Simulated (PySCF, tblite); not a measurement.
# C₈H₆N₂Se: geometry, infrared bands and NMR shifts

What infrared bands and NMR shifts should C₈H₆N₂Se (`C=Cc1cccc2n[se]nc12`) show?

The runs use tblite 0.8.0 and PySCF 2.14.0, with density-fitted response routines of our own; the level of theory stands in each step. All values are computed, except where a source is named. Atoms count from 0, in the outputs and in this text.

## 1. The starting structure

17 atoms, charge 0, multiplicity 1; geometry from: force field or distance geometry start.

Bonds of the start (Å): C0–C1 1.32, C1–C2 1.48, C2–C3 1.35, C3–C4 1.37, C4–C5 1.36, C5–C6 1.43, C6–N7 1.31, N7–Se8 1.88, Se8–N9 1.88, N9–C10 1.34, C10–C2 1.41, C10–C6 1.34, C0–H11 1.07, C0–H12 1.11, C1–H13 1.09, C3–H14 1.08, C4–H15 1.08, C5–H16 1.09.

## 2. Optimising the geometry with GFN2-xTB

What the job is given:

```
{"job": {"kind": "relax", "xc": "GFN2-xTB", "basis": "xTB"}, "charge": 0, "multiplicity": 1}
C     -2.909500    -0.188600     0.137200
C     -1.868200     0.600600    -0.024900
C     -0.479200     0.089200     0.007100
C     -0.222000    -1.224100     0.175000
C      1.064800    -1.699900     0.208000
C      2.087700    -0.823300     0.032500
C      1.873300     0.575200    -0.160300
N      2.834600     1.452900    -0.315000
Se     2.100000     3.168400    -0.537100
N      0.442800     2.299900    -0.345000
C      0.599600     0.976200    -0.167200
H     -2.896300    -1.244300     0.290300
H     -3.922800     0.272400     0.121300
H     -2.086700     1.657800    -0.161500
H     -1.013500    -1.946500     0.320000
H      1.286800    -2.742900     0.354300
H      3.101500    -1.211000     0.055500
```

Launch:

```bash
$ OMP_NUM_THREADS=1 python probes_run.py task.json out
```

One launch serves the whole session: the jobs run in the order shown.

The log of the run:

```text
step      E/eV     max force
  0    -792.82849    4.969
  1    -793.40983    2.557
  2    -793.59290    1.058
  3    -793.64849    0.503
  4    -793.66621    0.371
  5    -793.68842    0.399
  6    -793.70249    0.292
  7    -793.70888    0.183
  8    -793.71148    0.135
  9    -793.71341    0.119
 10    -793.71541    0.121
 11    -793.71697    0.110
 12    -793.71804    0.111
 13    -793.71897    0.127
 14    -793.72009    0.143
 15    -793.72162    0.140
 16    -793.72350    0.108
 17    -793.72530    0.090
 18    -793.72652    0.070
 19    -793.72724    0.064
 20    -793.72783    0.074
 21    -793.72836    0.064
 22    -793.72877    0.038
 23    -793.72905    0.032
 24    -793.72922    0.029
 25    -793.72930    0.023
 26    -793.72933    0.010
 27    -793.72934    0.005
```

Along the way:

| step | energy from step 0 (eV) | largest force (eV/Å) |
| --- | --- | --- |
| 0 | 0.0000 | 4.9686 |
| 1 | -0.5813 | 2.5573 |
| 2 | -0.7644 | 1.0582 |
| 3 | -0.8200 | 0.5025 |
| 4 | -0.8377 | 0.3711 |
| 5 | -0.8599 | 0.3989 |
| 6 | -0.8740 | 0.2919 |
| 7 | -0.8804 | 0.1831 |
| 8 | -0.8830 | 0.1352 |
| 9 | -0.8849 | 0.1189 |
| 10 | -0.8869 | 0.1207 |
| 11 | -0.8885 | 0.1102 |
| 12 | -0.8895 | 0.1114 |
| 13 | -0.8905 | 0.1268 |
| 14 | -0.8916 | 0.1431 |
| 15 | -0.8931 | 0.1400 |
| 16 | -0.8950 | 0.1077 |
| 17 | -0.8968 | 0.0903 |
| 18 | -0.8980 | 0.0701 |
| 19 | -0.8988 | 0.0638 |
| 20 | -0.8993 | 0.0738 |
| 21 | -0.8999 | 0.0638 |
| 22 | -0.9003 | 0.0384 |
| 23 | -0.9006 | 0.0316 |
| 24 | -0.9007 | 0.0286 |
| 25 | -0.9008 | 0.0232 |
| 26 | -0.9008 | 0.0102 |
| 27 | -0.9008 | 0.0051 |

Distances of close pairs at the start and the end, largest changes first:

| bond | before (Å) | after (Å) | change (Å) |
| --- | --- | --- | --- |
| Se8–N9 | 1.881 | 1.750 | -0.131 |
| N7–Se8 | 1.879 | 1.748 | -0.131 |
| C6–C10 | 1.335 | 1.444 | +0.108 |
| C0–H12 | 1.113 | 1.076 | -0.037 |
| C3–C4 | 1.372 | 1.408 | +0.035 |
| C2–C3 | 1.349 | 1.377 | +0.028 |
| C1–C2 | 1.480 | 1.454 | -0.027 |
| C5–C6 | 1.428 | 1.409 | -0.019 |

The next job starts from the end point, and lists it.

## 3. Infrared spectrum with GFN2-xTB

What the job is given:

```
{"job": {"kind": "ir", "xc": "GFN2-xTB", "basis": "xTB"}, "charge": 0, "multiplicity": 1}
C     -3.009359    -0.122357     0.134005
C     -1.894357     0.585776    -0.012120
C     -0.534743     0.071882     0.009826
C     -0.193861    -1.250186     0.187033
C      1.141863    -1.694191     0.199390
C      2.190903    -0.834716     0.036641
C      1.908012     0.532651    -0.149637
N      2.813408     1.490068    -0.322844
Se     1.990928     3.021019    -0.514259
N      0.405234     2.300059    -0.349455
C      0.539452     0.992458    -0.164515
H     -3.011067    -1.187676     0.290374
H     -3.975682     0.350056     0.101313
H     -1.953117     1.654779    -0.165811
H     -0.973396    -1.983691     0.322110
H      1.331984    -2.747961     0.342515
H      3.216798    -1.165941     0.045523
```

The log of the run:

```text
mode    cm-1     km/mol
  1      31.1      0.00
  2     131.2      0.14
  3     161.8      0.49
  4     164.8      2.74
  5     232.9      1.84
  6     327.8      5.01
  7     365.0      2.82
  8     390.1     12.83
  9     427.9     10.70
 10     492.2     14.82
 11     502.0      0.70
 12     539.8      0.06
 13     564.1      2.44
 14     673.4      0.38
 15     706.4     44.96
 16     736.5      4.93
 17     742.5     12.93
 18     775.0     48.33
 19     792.5     26.93
 20     851.7      1.34
 21     876.2      2.37
 22     890.8     11.97
 23     918.3      0.19
 24    1010.8      9.87
 25    1014.1     16.59
 26    1040.2      0.36
 27    1107.9      0.20
 28    1176.2      2.48
 29    1239.2      3.20
 30    1277.0      0.05
 31    1311.0      5.18
 32    1322.0      8.27
 33    1345.3      2.21
 34    1406.4     11.50
 35    1415.5      0.58
 36    1474.6     32.80
 37    1515.3      2.19
 38    1582.9      3.40
 39    1663.2      2.03
 40    3076.5      5.64
 41    3081.5     20.29
 42    3100.3     14.72
 43    3108.8     17.98
 44    3111.1     31.66
 45    3134.1     31.98
```

Which atoms move in the most intense modes:

| cm⁻¹ | km/mol | atoms |
| --- | --- | --- |
| 706 | 45.0 | N7 33 %, N9 30 % |
| 775 | 48.3 | N7 49 %, N9 40 % |
| 792 | 26.9 | H16 27 %, H14 21 %, H15 20 % |
| 1475 | 32.8 | C10 30 %, C6 27 %, C2 11 % |
| 3082 | 20.3 | H15 83 % |
| 3109 | 18.0 | H16 79 % |
| 3111 | 31.7 | H11 53 %, H12 30 % |
| 3134 | 32.0 | H12 59 %, H11 28 % |

## 4. Shielding tensors: PBE0/pcSseg-1

The job, as its differences from that of step 3:

```diff
@@ -1,2 +1,2 @@
-{"job": {"kind": "ir", "xc": "GFN2-xTB", "basis": "xTB"}, "charge": 0, "multiplicity": 1}
+{"job": {"kind": "nmr", "xc": "PBE0", "basis": "pcSseg-1"}, "charge": 0, "multiplicity": 1}
 C     -3.009359    -0.122357     0.134005
```

Method: GIAO PBE0/pcSseg-1 NMR shielding, non-relativistic, gas phase.

The log of the run:

```text
coarse grid: 73848 points
cycle   1  E = -2818.2997731635  dE =  1.300e+00  |g| = 8.848e-01  |ddm| = 4.876e+00
cycle   2  E = -2818.2090424965  dE =  9.073e-02  |g| = 9.803e-01  |ddm| = 1.664e+00
cycle   3  E = -2818.3741549353  dE = -1.651e-01  |g| = 2.326e-01  |ddm| = 1.236e+00
cycle   4  E = -2818.3866436808  dE = -1.249e-02  |g| = 1.084e-01  |ddm| = 4.161e-01
cycle   5  E = -2818.3897517269  dE = -3.108e-03  |g| = 2.669e-02  |ddm| = 1.275e-01
cycle   6  E = -2818.3898920120  dE = -1.403e-04  |g| = 1.137e-02  |ddm| = 3.436e-02
cycle   7  E = -2818.3899135215  dE = -2.151e-05  |g| = 6.506e-03  |ddm| = 1.780e-02
cycle   8  E = -2818.3899231023  dE = -9.581e-06  |g| = 1.715e-03  |ddm| = 7.751e-03
final grid: 156960 points
cycle   9  E = -2818.3899129320  dE =  2.996e-06  |g| = 3.929e-03  |ddm| = 6.556e-03
cycle  10  E = -2818.3898907638  dE =  2.217e-05  |g| = 1.028e-02  |ddm| = 1.446e-02
cycle  11  E = -2818.3899165898  dE = -2.583e-05  |g| = 9.636e-04  |ddm| = 1.065e-02
cycle  12  E = -2818.3899168230  dE = -2.331e-07  |g| = 1.611e-04  |ddm| = 1.201e-03
cycle  13  E = -2818.3899168288  dE = -5.869e-09  |g| = 2.535e-05  |ddm| = 1.784e-04
cycle  14  E = -2818.3899168290  dE = -1.946e-10  |g| = 1.085e-05  |ddm| = 4.608e-05
converged SCF energy = -2818.3899168290

GIAO shielding tensors (ppm)
atom      isotropic    diamagn.    paramagn.     s11        s22        s33       span
  0 C       66.029     255.561    -189.532    -45.500     71.234    172.352    217.852
  1 C       46.928     247.336    -200.408    -71.431     51.851    160.365    231.796
  2 C       52.044     255.090    -203.046    -37.997     30.551    163.578    201.575
  3 C       60.694     252.563    -191.869    -46.650     51.044    177.689    224.339
  4 C       51.665     254.596    -202.931    -65.275     46.822    173.447    238.722
  5 C       59.649     251.114    -191.464    -33.844     48.597    164.195    198.038
  6 C       25.144     255.036    -229.892    -46.037     -1.189    122.659    168.697
  7 N     -163.632     332.672    -496.304   -498.821   -177.124    185.050    683.871
  8 Se     404.954    2998.102   -2593.148   -156.886    620.960    750.788    907.675
  9 N     -157.227     326.680    -483.907   -489.957   -176.510    194.787    684.744
 10 C       26.774     248.359    -221.585    -42.385      2.987    119.722    162.107
 11 H       25.166      32.668      -7.501     22.677     23.312     29.509      6.832
 12 H       25.726      27.478      -1.752     23.817     23.894     29.467      5.650
 13 H       23.176      31.104      -7.928     17.894     22.107     29.527     11.633
 14 H       23.372      33.638     -10.265     18.545     23.518     28.054      9.509
 15 H       23.714      30.036      -6.323     19.926     24.248     26.967      7.041
 16 H       23.433      28.887      -5.455     18.542     24.349     27.407      8.865
```

Run time: 65 s. Hardware: 1 thread of Arm Neoverse V1, shared host; peak memory 1.1 GiB.

Shifts follow as δ = σ(reference) − σ, with reference shieldings (ppm) from runs at the same level and on the same kind of geometry: 1H TMS 31.72, 13C TMS 186.9, 15N NH3 267.7, 77Se Me2Se 1758. The references are single molecules in the gas phase, so shifts against H2O, NH3, PH3, H3PO4 or CFCl3 are not on the usual liquid scales and can be off by tens of ppm.

| atoms | environment | σ (ppm) | δ (ppm) |
| --- | --- | --- | --- |
| C6 | ring-fusion aromatic carbon | 25.1 | 161.8 |
| C10 | ring-fusion aromatic carbon | 26.8 | 160.2 |
| C1 | alkene CH | 46.9 | 140.0 |
| C4 | aromatic CH | 51.7 | 135.3 |
| C2 | substituted aromatic carbon | 52.0 | 134.9 |
| C5 | aromatic CH | 59.6 | 127.3 |
| C3 | aromatic CH | 60.7 | 126.2 |
| C0 | terminal =CH2 carbon | 66.0 | 120.9 |
| H13 | hydrogen on an alkene CH | 23.18 | 8.54 |
| H14 | hydrogen on an aromatic CH | 23.37 | 8.34 |
| H16 | hydrogen on an aromatic CH | 23.43 | 8.28 |
| H15 | hydrogen on an aromatic CH | 23.71 | 8.00 |
| H11 | hydrogen on a terminal =CH2 carbon | 25.17 | 6.55 |
| H12 | hydrogen on a terminal =CH2 carbon | 25.73 | 5.99 |
| N7 | pyridine-type nitrogen of an azole | -163.6 | 431.4 |
| N9 | pyridine-type nitrogen of an azole | -157.2 | 425.0 |
| Se8 | selenium bonded to 2 N, in a 5-membered ring | 405 | 1353 |

The run also stored atomic charges by several schemes (e):

| atoms | Mulliken | IAO | Hirshfeld | ESP fit |
| --- | --- | --- | --- | --- |
| C0 | -0.09 | -0.30 | -0.09 | -0.47 |
| C1 | -0.07 | -0.14 | -0.05 | 0.00 |
| C2 | -0.27 | -0.01 | 0.00 | -0.11 |
| C3 | -0.03 | -0.15 | -0.04 | -0.13 |
| C4 | -0.04 | -0.14 | -0.04 | -0.18 |
| C5 | 0.00 | -0.16 | -0.05 | -0.32 |
| C6 | 0.17 | 0.08 | 0.03 | 0.39 |
| N7 | -0.58 | -0.49 | -0.22 | -0.51 |
| Se8 | 0.64 | 0.78 | 0.33 | 0.46 |
| N9 | -0.61 | -0.50 | -0.20 | -0.49 |
| C10 | 0.26 | 0.08 | 0.03 | 0.34 |

Mayer bond orders: C0–C1 1.93, C1–C2 1.15, C2–C3 1.56, C3–C4 1.30, C4–C5 1.57, C5–C6 1.25, C6–N7 1.37, N7–Se8 1.27, Se8–N9 1.25, N9–C10 1.43, C10–C2 1.11, C10–C6 1.05.

Ring of atoms C2, C3, C4, C5, C6, C10: NICS(0) -4.1, NICS(1) -8.4, NICS(1)zz -20.0 ppm (means of both faces).

Ring of atoms C6, N7, Se8, N9, C10: NICS(0) -15.6, NICS(1) -14.7, NICS(1)zz -36.6 ppm (means of both faces).

## 5. What came out

| quantity | value |
| --- | --- |
| strongest single infrared mode (GFN2-xTB) | 775 cm⁻¹, 48 km/mol |
| zero-point energy (GFN2-xTB) | 74.1 kcal/mol |
| 13C shifts against TMS (PBE0/pcSseg-1) | 161.8, 160.2, 140.0, 135.3, 134.9, 127.3, 126.2, 120.9 ppm |
| 1H shifts against TMS (PBE0/pcSseg-1) | 8.54, 8.34, 8.28, 8.00, 6.55, 5.99 ppm |
| 15N shifts against NH3 (PBE0/pcSseg-1) | 431.4, 425.0 ppm |
| 77Se shifts against Me2Se (PBE0/pcSseg-1) | 1353 ppm |

Over 27 steps the energy fell by 0.901 eV; of the close pairs, Se8–N9 changed most, 1.881 to 1.750 Å. No mode is imaginary among the 45: a minimum at this level. The strongest single mode, at 775 cm⁻¹, moves mainly N7 and N9. GFN2-xTB is a fitted tight-binding method: band positions and strengths are rough. Its intensities can rank the bands wrongly. At PBE0/pcSseg-1: The largest span, 908 ppm, is at Se8, where the paramagnetic term is -2593 ppm. NICS(1)zz of -20 ppm above the planar ring from C2 marks a diatropic (aromatic) ring current. NICS(1)zz of -37 ppm above the planar ring from C6 marks a diatropic (aromatic) ring current. Spin-orbit coupling is left out, which matters for shieldings and couplings at and beside the heavy atoms.
